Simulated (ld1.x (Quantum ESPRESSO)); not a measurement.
**Pseudopotential generation for gadolinium: PAW, PBE**

Do these settings give a usable potential? It is generated, then checked for transferability, scattering, ghosts and hardness.

Program: ld1.x (Quantum ESPRESSO) 7.5. Reference atom: PBE, scalar-relativistic, spherical and spin-unpolarised. All values are calculated.

### 1 Settings

Typed settings, in words:

```
element                 : gadolinium (Gd, Z = 64)
type                    : PAW
frozen core             : [Kr] 4d10
valence charge          : 18
reference configuration : 4f6.5 5s2 5p6 5d1.5 6s2 6p0
partial waves           : 5s (bound): rcut 1.70, rcutus 2.05 bohr; 6s (bound): rcut 1.70, rcutus 2.05 bohr; 5p (bound): rcut 2.00, rcutus 2.15 bohr; 6p (bound, empty): rcut 2.00, rcutus 2.15 bohr; 5d (bound): rcut 1.95, rcutus 2.25 bohr; 5d channel at 0.1 Ry: rcut 1.95, rcutus 2.25 bohr; 4f (bound): rcut 1.05, rcutus 1.20 bohr; 4f channel at 3.05 Ry: rcut 1.05, rcutus 1.20 bohr
local potential         : all-electron potential smoothed inside 1.20 bohr (lloc = -1)
core correction         : Bessel-smoothed model core inside 0.65 bohr
augmentation charge     : BESSEL, radius 0.85 bohr
```

An earlier all-electron run gives the scale for the radii.

All-electron outer shells of the reference configuration (PBE, scalar-relativistic, ld1.x):

| shell | level (eV) | outermost node (bohr) | outermost maximum (bohr) |
| --- | --- | --- | --- |
| 4p | -280.32 | 0.29 | 0.54 |
| 4d | -151.48 | 0.27 | 0.56 |
| 5s | -51.54 | 0.65 | 1.20 |
| 5p | -28.68 | 0.70 | 1.34 |
| 4f | -11.89 | – | 0.56 |
| 6s | -4.28 | 1.59 | 3.33 |
| 5d | -3.06 | 0.79 | 1.90 |
| 6p | -1.36 | 1.90 | 4.44 |

### 2 Generating the potential

Gd.in reads:

```
 &input
   title='Gd', zed=64., rel=1, dft='PBE', iswitch=3,
   config='[Xe] 4f6.5 5d1.5 6s2 6p0',
   nld=4, rlderiv=2.45, eminld=-6.0, emaxld=5.0, deld=0.02
 /
 &inputp
   pseudotype=3, lpaw=.true., tm=.true., lloc=-1, rcloc=1.20,
   nlcc=.true., new_core_ps=.true., rcore=0.65,
   which_augfun='BESSEL', rmatch_augfun=0.85,
   file_pseudopw='Gd.UPF', file_wfcaegen='ae.wfc', file_wfcncgen='nc.wfc', file_beta='beta', file_chi='chi', file_wfcusgen='us.wfc'
 /
8
5S  1  0   2.00   0.00  1.70  2.05  0.0
6S  2  0   2.00   0.00  1.70  2.05  0.0
5P  2  1   6.00   0.00  2.00  2.15  0.0
6P  3  1   0.00   0.00  2.00  2.15  0.0
5D  3  2   1.50   0.00  1.95  2.25  0.0
5D  3  2   0.00   0.10  1.95  2.25  0.0
4F  4  3   6.50   0.00  1.05  1.20  0.0
4F  4  3   0.00   3.05  1.05  1.20  0.0
 &test
   configts(1)='4f6.5 5s2 5p6 5d1.5 6s2 6p0'
 /
```

The run is started by

```
$ ld1.x < Gd.in > Gd.out
```

What the program wrote to Gd.out (without the banner and most projector matrices):

```text
     Program LD1 v.7.5
     --------------------------- All-electron run ----------------------------

     Gd
     scalar relativistic calculation

     atomic number is 64.00
     dft =PBE   lsd =0 sic =0 latt =0  beta=0.20 tr2=1.0E-14
     Exchange-correlation= PBE
                           (   1   4   3   4   0   0   0)
     mesh =1263 r(mesh) = 101.10069 a.u. xmin = -7.00 dx = 0.01250
     1 Ry =  13.60569312 eV, c = 137.03599908

     n l     nl                  e(Ry)          e(Ha)          e(eV)
     1 0     1S 1( 2.00)     -3682.9046     -1841.4523    -50108.4701
     2 0     2S 1( 2.00)      -608.3332      -304.1666     -8276.7950
     2 1     2P 1( 6.00)      -541.3404      -270.6702     -7365.3109
     3 0     3S 1( 2.00)      -135.1192       -67.5596     -1838.3904
     3 1     3P 1( 6.00)      -114.3694       -57.1847     -1556.0752
     4 0     4S 1( 2.00)       -27.4489       -13.7244      -373.4609
     4 1     4P 1( 6.00)       -20.6028       -10.3014      -280.3154
     3 2     3D 1(10.00)       -86.9909       -43.4955     -1183.5719
     5 0     5S 1( 2.00)        -3.7880        -1.8940       -51.5382
     5 1     5P 1( 6.00)        -2.1076        -1.0538       -28.6750
     4 2     4D 1(10.00)       -11.1333        -5.5667      -151.4763
     4 3     4F 1( 6.50)        -0.8738        -0.4369       -11.8892
     5 2     5D 1( 1.50)        -0.2248        -0.1124        -3.0581
     6 0     6S 1( 2.00)        -0.3147        -0.1574        -4.2817
     6 1     6P 1( 0.00)        -0.1001        -0.0500        -1.3618

     final scf error:  3.7E-15 reached in  32 iterations

     Etot =  -22541.970974 Ry,  -11270.985487 Ha, -306699.139455 eV

     Ekin =   24207.870825 Ry,   12103.935412 Ha,  329364.861602 eV
     Encl =  -54974.065320 Ry,  -27487.032660 Ha, -747960.262463 eV
     Eh   =    8720.852837 Ry,    4360.426418 Ha,  118653.247469 eV
     Exc  =    -496.629316 Ry,    -248.314658 Ha,   -6756.986063 eV

     normalization and overlap integrals

     s(1S/1S) =  1.000000  <r> =   0.0219  <r2> =    0.0007  r(max) =   0.0140
     s(2S/2S) =  1.000000  <r> =   0.0933  <r2> =    0.0103  r(max) =   0.0794
     s(2P/2P) =  1.000000  <r> =   0.0824  <r2> =    0.0083  r(max) =   0.0642
     s(3S/3S) =  1.000000  <r> =   0.2444  <r2> =    0.0682  r(max) =   0.2239
     s(3P/3P) =  1.000000  <r> =   0.2430  <r2> =    0.0684  r(max) =   0.2212
     s(4S/4S) =  1.000000  <r> =   0.5524  <r2> =    0.3442  r(max) =   0.5174
     s(4P/4P) =  1.000000  <r> =   0.5844  <r2> =    0.3883  r(max) =   0.5372
     s(3D/3D) =  1.000000  <r> =   0.2212  <r2> =    0.0575  r(max) =   0.1811
     s(5S/5S) =  1.000000  <r> =   1.3214  <r2> =    1.9630  r(max) =   1.1956
     s(5P/5P) =  1.000000  <r> =   1.5410  <r2> =    2.6962  r(max) =   1.3379
     s(4D/4D) =  1.000000  <r> =   0.6343  <r2> =    0.4664  r(max) =   0.5577
     s(4F/4F) =  1.000000  <r> =   0.8388  <r2> =    0.9120  r(max) =   0.5647
     s(5D/5D) =  1.000000  <r> =   2.6758  <r2> =    8.8029  r(max) =   1.8986
     s(6S/6S) =  1.000000  <r> =   3.9049  <r2> =   17.3375  r(max) =   3.3321
     s(6P/6P) =  1.000000  <r> =   5.5209  <r2> =   35.2592  r(max) =   4.4421

     ------------------------ End of All-electron run ------------------------

     --------------------- Generating PAW atomic setup --------------------

      Generating local potential from pseudized AE potential:
      Matching radius rcloc =   1.2000

      Local pseudo, rcloc= 1.211 Estimated cut-off energy=    16.86 Ry

      Computing core charge for nlcc:

       r > 0.66 : true rho core
      Core charge pseudized with two Bessel functions
      Integrated core pseudo-charge :  25.67
      Wfc-us  5S rcutus= 2.046  Estimated cut-off energy=    13.08 Ry
      Wfc-us  6S rcutus= 2.046  Estimated cut-off energy=    26.07 Ry
      Wfc-us  5P rcutus= 2.151  Estimated cut-off energy=    18.07 Ry
      Wfc-us  6P rcutus= 2.151  Estimated cut-off energy=    31.50 Ry
      Wfc-us  5D rcutus= 2.262  Estimated cut-off energy=    22.05 Ry
      Wfc-us  5D rcutus= 2.262  Estimated cut-off energy=    22.88 Ry
      Wfc-us  4F rcutus= 1.211  Estimated cut-off energy=   108.28 Ry
      Wfc-us  4F rcutus= 1.211  Estimated cut-off energy=   182.72 Ry

     Required augmentation: BESSEL   radius:    0.850000
     Suggested rho cutoff for augmentation: 212.43 Ry

     Estimated PAW energy = -682.553666 Ryd

     The PAW screened D coefficients
    17.81016     7.80751     0.00000     0.00000     0.00000     0.00000
     0.00000     0.00000
     7.80751     3.39715     0.00000     0.00000     0.00000     0.00000
     0.00000     0.00000
     0.00000     0.00000     3.52409     1.33610     0.00000     0.00000
     0.00000     0.00000
     0.00000     0.00000     1.33610     0.45651     0.00000     0.00000
     0.00000     0.00000
     0.00000     0.00000     0.00000     0.00000     0.43650     0.34752
     0.00000     0.00000
     0.00000     0.00000     0.00000     0.00000     0.34752     0.27758
     0.00000     0.00000
     0.00000     0.00000     0.00000     0.00000     0.00000     0.00000
    -3.17232    -2.80446
     0.00000     0.00000     0.00000     0.00000     0.00000     0.00000
    -2.80446    -8.45288

     The PAW descreened D coefficients (US)
    -6.28312    -3.17998     0.00000     0.00000     0.00000     0.00000
     0.00000     0.00000
    -3.17998    -1.58139     0.00000     0.00000     0.00000     0.00000
     0.00000     0.00000
     0.00000     0.00000    -0.71001    -1.30080     0.00000     0.00000
     0.00000     0.00000
     0.00000     0.00000    -1.30080    -0.67351     0.00000     0.00000
     0.00000     0.00000
     0.00000     0.00000     0.00000     0.00000    -0.04586     0.02887
     0.00000     0.00000
     0.00000     0.00000     0.00000     0.00000     0.02887     0.07399
     0.00000     0.00000
     0.00000     0.00000     0.00000     0.00000     0.00000     0.00000
    10.72461     0.99022
     0.00000     0.00000     0.00000     0.00000     0.00000     0.00000
     0.99022   -12.57758

     ------------------- End of pseudopotential generation -------------------

     [... the all-electron block is printed once more ...]


     Computing logarithmic derivative in   2.45318
     Computing logarithmic derivative in   2.45318
     Computing the partial wave expansion
     R is outside the sphere for l=    0 j= 0.00
     R is outside the sphere for l=    0 j= 0.00
     R is outside the sphere for l=    1 j= 0.00
     R is outside the sphere for l=    1 j= 0.00
     R is outside the sphere for l=    2 j= 0.00
     R is outside the sphere for l=    2 j= 0.00
     R is outside the sphere for l=    3 j= 0.00
     R is outside the sphere for l=    3 j= 0.00

     ---------------------- Testing the pseudopotential ----------------------

     Gd
     scalar relativistic calculation

     atomic number is 64.00   valence charge is 18.00
     dft = SLA  PW   PBX  PBC   lsd =0 sic =0 latt =0  beta=0.20 tr2=1.0E-14
     mesh =1263 r(mesh) = 101.10069 xmin = -7.00 dx = 0.01250

     n l     nl             e AE (Ry)        e PS (Ry)    De AE-PS (Ry)
     4 3     4F   1( 6.50)       -0.87384       -0.87335       -0.00049
     1 0     5S   1( 2.00)       -3.78799       -3.78801        0.00002
     2 1     5P   1( 6.00)       -2.10757       -2.10749       -0.00008
     3 2     5D   1( 1.50)       -0.22476       -0.22472       -0.00005
     2 0     6S   1( 2.00)       -0.31470       -0.31471        0.00001
     3 1     6P   1( 0.00)       -0.10009       -0.10009       -0.00000

     eps = 2.4E-15  iter = 14

     Etot =  -22541.970974 Ry,  -11270.985487 Ha, -306699.139455 eV
     Etotps =  -682.553653 Ry,    -341.276827 Ha,   -9286.615547 eV

     Ekin =     418.487700 Ry,     209.243850 Ha,    5693.815216 eV
     Encl =    -804.999694 Ry,    -402.499847 Ha,  -10952.578801 eV
     Ehrt =     200.589011 Ry,     100.294506 Ha,    2729.152533 eV
     Ecxc =    -496.630670 Ry,    -248.315335 Ha,   -6757.004494 eV
     (Ecc =     -94.375714 Ry,     -47.187857 Ha,   -1284.047002 eV)

     ---------------------- End of pseudopotential test ----------------------
```

It took 3.5 s on 1 thread of Intel Xeon Platinum 8488C, shared host. (Generation and the later configuration tests together.)

All-electron and pseudo partial waves u(r) = r·R(r), from the program's wave files:

| r (bohr) | 4f AE | 4f PS | 5d AE | 5d PS |
| --- | --- | --- | --- | --- |
| 0.113 | 0.1085 | 0.0015 | 0.1698 | 0.0008 |
| 0.225 | 0.4877 | 0.0219 | 0.0721 | 0.0065 |
| 0.338 | 0.8486 | 0.0955 | -0.1626 | 0.0213 |
| 0.450 | 1.0473 | 0.2414 | -0.2748 | 0.0480 |
| 0.563 | 1.1022 | 0.4443 | -0.2482 | 0.0884 |
| 0.675 | 1.0669 | 0.6461 | -0.1394 | 0.1413 |
| 0.788 | 0.9867 | 0.7866 | 0.0021 | 0.2057 |
| 0.900 | 0.8906 | 0.8283 | 0.1434 | 0.2770 |
| 1.013 | 0.7917 | 0.7839 | 0.2718 | 0.3518 |
| 1.125 | 0.6988 | 0.6991 | 0.3791 | 0.4242 |
| 1.238 | 0.6130 | 0.6130 | 0.4659 | 0.4911 |
| 1.350 | 0.5366 | 0.5366 | 0.5318 | 0.5476 |
| 1.463 | 0.4682 | 0.4682 | 0.5804 | 0.5924 |
| 1.575 | 0.4086 | 0.4086 | 0.6133 | 0.6238 |
| 1.688 | 0.3559 | 0.3559 | 0.6339 | 0.6428 |
| 1.800 | 0.3104 | 0.3104 | 0.6443 | 0.6509 |
| 1.913 | 0.2704 | 0.2704 | 0.6466 | 0.6506 |
| 2.025 | 0.2361 | 0.2361 | 0.6428 | 0.6445 |
| 2.138 | 0.2061 | 0.2061 | 0.6342 | 0.6345 |
| 2.250 | 0.1803 | 0.1803 | 0.6221 | 0.6221 |
| 2.363 | 0.1577 | 0.1577 | 0.6074 | 0.6074 |
| 2.475 | 0.1383 | 0.1383 | 0.5910 | 0.5910 |
| 2.588 | 0.1213 | 0.1213 | 0.5732 | 0.5732 |
| 2.700 | 0.1066 | 0.1066 | 0.5548 | 0.5548 |
| 2.813 | 0.0938 | 0.0938 | 0.5359 | 0.5359 |
| 2.925 | 0.0827 | 0.0827 | 0.5169 | 0.5169 |

### 3 Configuration tests

Gd.test.in reads:

```
 &input
   title='Gd', zed=64., rel=1, dft='PBE', iswitch=2,
   config='[Xe] 4f6.5 5d1.5 6s2 6p0'
 /
 &test
   file_pseudo='Gd.UPF', nconf=8,
   configts(1)='4f6.5 5s2 5p6 5d1.5 6s2 6p0',
   configts(2)='4f7 5s2 5p6 5d1 6s2 6p0',
   configts(3)='4f7 5s2 5p6 5d1 6s1 6p0',
   configts(4)='4f7 5s2 5p6 5d1 6s0 6p0',
   configts(5)='4f7 5s2 5p6 5d1 6s1 6p1',
   configts(6)='4f7 5s2 5p6 5d2 6s1 6p0',
   configts(7)='4f7 5s2 5p6 5d0 6s2 6p0',
   configts(8)='4f7 5s2 5p6 5d2 6s0 6p0'
 /
```

The run is started by

```
$ ld1.x < Gd.test.in > Gd.test.out
```

Gd.test.out, the pseudopotential blocks:

```text
     ---------------------- Testing the pseudopotential ----------------------

     Gd
     scalar relativistic calculation

     atomic number is 64.00   valence charge is 18.00
     dft =SLA  PW   PBX  PBC   lsd =0 sic =0 latt =0  beta=0.20 tr2=1.0E-14
     mesh =1263 r(mesh) = 101.10069 xmin = -7.00 dx = 0.01250

     n l     nl             e AE (Ry)        e PS (Ry)    De AE-PS (Ry)
     4 3     4F   1( 6.50)       -0.87384       -0.87336       -0.00048
     1 0     5S   1( 2.00)       -3.78799       -3.78801        0.00002
     2 1     5P   1( 6.00)       -2.10757       -2.10749       -0.00008
     3 2     5D   1( 1.50)       -0.22476       -0.22472       -0.00005
     2 0     6S   1( 2.00)       -0.31470       -0.31471        0.00001
     3 1     6P   1( 0.00)       -0.10009       -0.10009       -0.00000

     eps = 9.9E-15  iter = 13

     Etot =  -22541.970974 Ry,  -11270.985487 Ha, -306699.139455 eV
     Etotps =  -682.553660 Ry,    -341.276830 Ha,   -9286.615639 eV

     Ekin =     418.487683 Ry,     209.243842 Ha,    5693.814997 eV
     Encl =    -804.999687 Ry,    -402.499843 Ha,  -10952.578703 eV
     Ehrt =     200.589013 Ry,     100.294507 Ha,    2729.152561 eV
     Ecxc =    -496.630670 Ry,    -248.315335 Ha,   -6757.004494 eV
     (Ecc =     -94.375714 Ry,     -47.187857 Ha,   -1284.047002 eV)

     ---------------------- End of pseudopotential test ----------------------

     ---------------------- Testing the pseudopotential ----------------------

     Gd
     [...]
     n l     nl             e AE (Ry)        e PS (Ry)    De AE-PS (Ry)
     4 3     4F   1( 7.00)       -0.63921       -0.64338        0.00417
     1 0     5S   1( 2.00)       -3.65584       -3.65633        0.00049
     2 1     5P   1( 6.00)       -2.00387       -2.00755        0.00368
     3 2     5D   1( 1.00)       -0.18615       -0.18725        0.00110
     2 0     6S   1( 2.00)       -0.30324       -0.30259       -0.00065
     3 1     6P   1( 0.00)       -0.09796       -0.09868        0.00072

     eps = 9.3E-15  iter = 21

     Etot =  -22542.247590 Ry,  -11271.123795 Ha, -306702.903009 eV
     Etotps =  -682.829520 Ry,    -341.414760 Ha,   -9290.368898 eV
     dEtot_ae =      -0.276616 Ry
     dEtot_ps =      -0.275859 Ry,   Delta E=      -0.000757 Ry

     [...]
     ---------------------- End of pseudopotential test ----------------------

     ---------------------- Testing the pseudopotential ----------------------

     Gd
     [...]
     n l     nl             e AE (Ry)        e PS (Ry)    De AE-PS (Ry)
     4 3     4F   1( 7.00)       -1.10470       -1.11110        0.00640  !
     1 0     5S   1( 2.00)       -4.12176       -4.12097       -0.00078
     2 1     5P   1( 6.00)       -2.46922       -2.47278        0.00356
     3 2     5D   1( 1.00)       -0.61762       -0.61858        0.00096
     2 0     6S   1( 1.00)       -0.68174       -0.68022       -0.00152
     3 1     6P   1( 0.00)       -0.42135       -0.42237        0.00102

     eps = 4.1E-15  iter = 35

     Etot =  -22541.759205 Ry,  -11270.879602 Ha, -306696.258189 eV
     Etotps =  -682.342011 Ry,    -341.171006 Ha,   -9283.736012 eV
     dEtot_ae =       0.211769 Ry
     dEtot_ps =       0.211649 Ry,   Delta E=       0.000120 Ry

     [...]
     ---------------------- End of pseudopotential test ----------------------

     ---------------------- Testing the pseudopotential ----------------------

     Gd
     [...]
     n l     nl             e AE (Ry)        e PS (Ry)    De AE-PS (Ry)
     4 3     4F   1( 7.00)       -1.65115       -1.66168        0.01053  !
     1 0     5S   1( 2.00)       -4.66838       -4.66490       -0.00349
     2 1     5P   1( 6.00)       -3.01217       -3.01526        0.00309
     3 2     5D   1( 1.00)       -1.11556       -1.11602        0.00046
     2 0     6S   1( 0.00)       -1.10492       -1.10149       -0.00343
     3 1     6P   1( 0.00)       -0.78877       -0.78998        0.00120

     eps = 7.8E-15  iter = 34

     Etot =  -22540.869868 Ry,  -11270.434934 Ha, -306684.158152 eV
     Etotps =  -681.454795 Ry,    -340.727397 Ha,   -9271.664816 eV
     dEtot_ae =       1.101105 Ry
     dEtot_ps =       1.098865 Ry,   Delta E=       0.002240 Ry

     [...]
     ---------------------- End of pseudopotential test ----------------------

     ---------------------- Testing the pseudopotential ----------------------

     Gd
     [...]
     n l     nl             e AE (Ry)        e PS (Ry)    De AE-PS (Ry)
     4 3     4F   1( 7.00)       -0.73425       -0.74161        0.00736  !
     1 0     5S   1( 2.00)       -3.75180       -3.74989       -0.00191
     2 1     5P   1( 6.00)       -2.09885       -2.10169        0.00284
     3 2     5D   1( 1.00)       -0.26098       -0.26142        0.00044
     2 0     6S   1( 1.00)       -0.35707       -0.35543       -0.00164
     3 1     6P   1( 1.00)       -0.14071       -0.14107        0.00036

     eps = 7.1E-15  iter = 28

     Etot =  -22542.036752 Ry,  -11271.018376 Ha, -306700.034421 eV
     Etotps =  -682.620300 Ry,    -341.310150 Ha,   -9287.522324 eV
     dEtot_ae =      -0.065779 Ry
     dEtot_ps =      -0.066640 Ry,   Delta E=       0.000861 Ry

     [...]
     ---------------------- End of pseudopotential test ----------------------
```

3 tests gave no usable energy difference (4f7 5s2 5p6 5d2 6s1 6p0; 4f7 5s2 5p6 5d0 6s2 6p0; 4f7 5s2 5p6 5d2 6s0 6p0); the test run stopped with "negative rho".

The tests as a table, with energies relative to 4f6.5 5s2 5p6 5d1.5 6s2 6p0.

```tsv
valence configuration	charge	ΔE all-electron (eV)	error AE − PS (meV)
4f7 5s2 5p6 5d1 6s2 6p0	0	-3.764	-10
4f7 5s2 5p6 5d1 6s1 6p0	+1	2.881	+1.6
4f7 5s2 5p6 5d1 6s0 6p0	+2	14.981	+30
4f7 5s2 5p6 5d1 6s1 6p1	0	-0.895	+12
```

### 4 Logarithmic derivatives

Taken from the files of the generation run. The phase is arctan(r·u′/u) with u = r·R, unwrapped, with energies in Ry. A pole is an energy at which the radial function vanishes at the test radius. The pseudo phase is shifted by a multiple of π to meet the all-electron one at the reference energy. Levels narrower than the energy grid can be missing from the poles. Left out: s, p, where the overlap operator is not positive , so their phases aren't trusted. The last column is the largest difference on the grid between −1 and +1 Ry.

| channel | radius (bohr) | reference (Ry) | poles AE | poles PS | window around the reference with phases within 0.05 rad (Ry) | largest difference near zero (rad) |
| --- | --- | --- | --- | --- | --- | --- |
| d | 2.45 | -0.22 | 1.22 | 1.22 | below 3.6 | 0.000 |
| f | 2.45 | -0.87 | -0.82, 4.80 | -0.82, 4.80 | the whole range | 0.001 |

Phases (rad) along the scan:

| E (Ry) | f AE | f PS | d AE | d PS |
| --- | --- | --- | --- | --- |
| -6.00 | 1.414 | 1.414 | 1.397 | 1.397 |
| -5.48 | 1.407 | 1.407 | 1.388 | 1.387 |
| -4.96 | 1.400 | 1.400 | 1.377 | 1.377 |
| -4.44 | 1.391 | 1.391 | 1.364 | 1.364 |
| -3.92 | 1.382 | 1.382 | 1.348 | 1.348 |
| -3.40 | 1.370 | 1.370 | 1.328 | 1.327 |
| -2.88 | 1.355 | 1.355 | 1.300 | 1.300 |
| -2.36 | 1.336 | 1.336 | 1.260 | 1.260 |
| -1.84 | 1.308 | 1.308 | 1.197 | 1.196 |
| -1.32 | 1.250 | 1.250 | 1.075 | 1.075 |
| -0.80 | -1.622 | -1.621 | 0.749 | 0.749 |
| -0.28 | -1.856 | -1.855 | -0.401 | -0.401 |
| 0.24 | -1.937 | -1.937 | -1.237 | -1.237 |
| 0.76 | -2.049 | -2.049 | -1.473 | -1.473 |
| 1.28 | -2.266 | -2.266 | -1.581 | -1.581 |
| 1.80 | -2.812 | -2.811 | -1.652 | -1.653 |
| 2.32 | -3.777 | -3.777 | -1.713 | -1.717 |
| 2.84 | -4.290 | -4.289 | -1.779 | -1.788 |
| 3.36 | -4.496 | -4.496 | -1.865 | -1.892 |
| 3.88 | -4.603 | -4.603 | -2.007 | -2.099 |
| 4.40 | -4.672 | -4.672 | -2.312 | -2.754 |
| 4.92 | -4.723 | -4.723 | -3.098 | -3.981 |

### 5 Plane-wave convergence, by spherical Bessel functions

This step uses the generator's waves and projectors in a separate script. Basis: spherical Bessel functions vanishing at 20 bohr, q² up to the cutoff; potential fixed at the reference.

No cutoffs are read. The overlap operator is not positive in s, p (lowest eigenvalue -0.259), so the test is not defined there. The ghost test is not conclusive.

### 6 Outcome

```
                                                quantity                                                    value
                                                 cutoffs                                           not determined
                                            bound ghosts                                           not determined
                            largest test error (AE − PS)  +30 meV, for 4f7 5s2 5p6 5d1 6s0 6p0 (3 tests unsolved)
largest phase difference near zero energy, channels read                                                0.001 rad
         lowest eigenvalue of the overlap (Bessel basis)                                               -0.259 (s)
```

What this shows: The overlap operator is not positive definite in s, p, so a plane-wave run would break down once the basis is large enough. By total energies transferability is fair where solved: the largest error is 30 meV on 15.0 eV, for 4f7 5s2 5p6 5d1 6s0 6p0. The test run broke off, so later configurations gave nothing; the verdict rests on few tests. No cutoffs are read. Ghosts could not be judged. Near zero energy the phases of the channels with partial waves that could be evaluated agree within 0.001 rad. These are tests on the free atom; a crystal test is still owed.
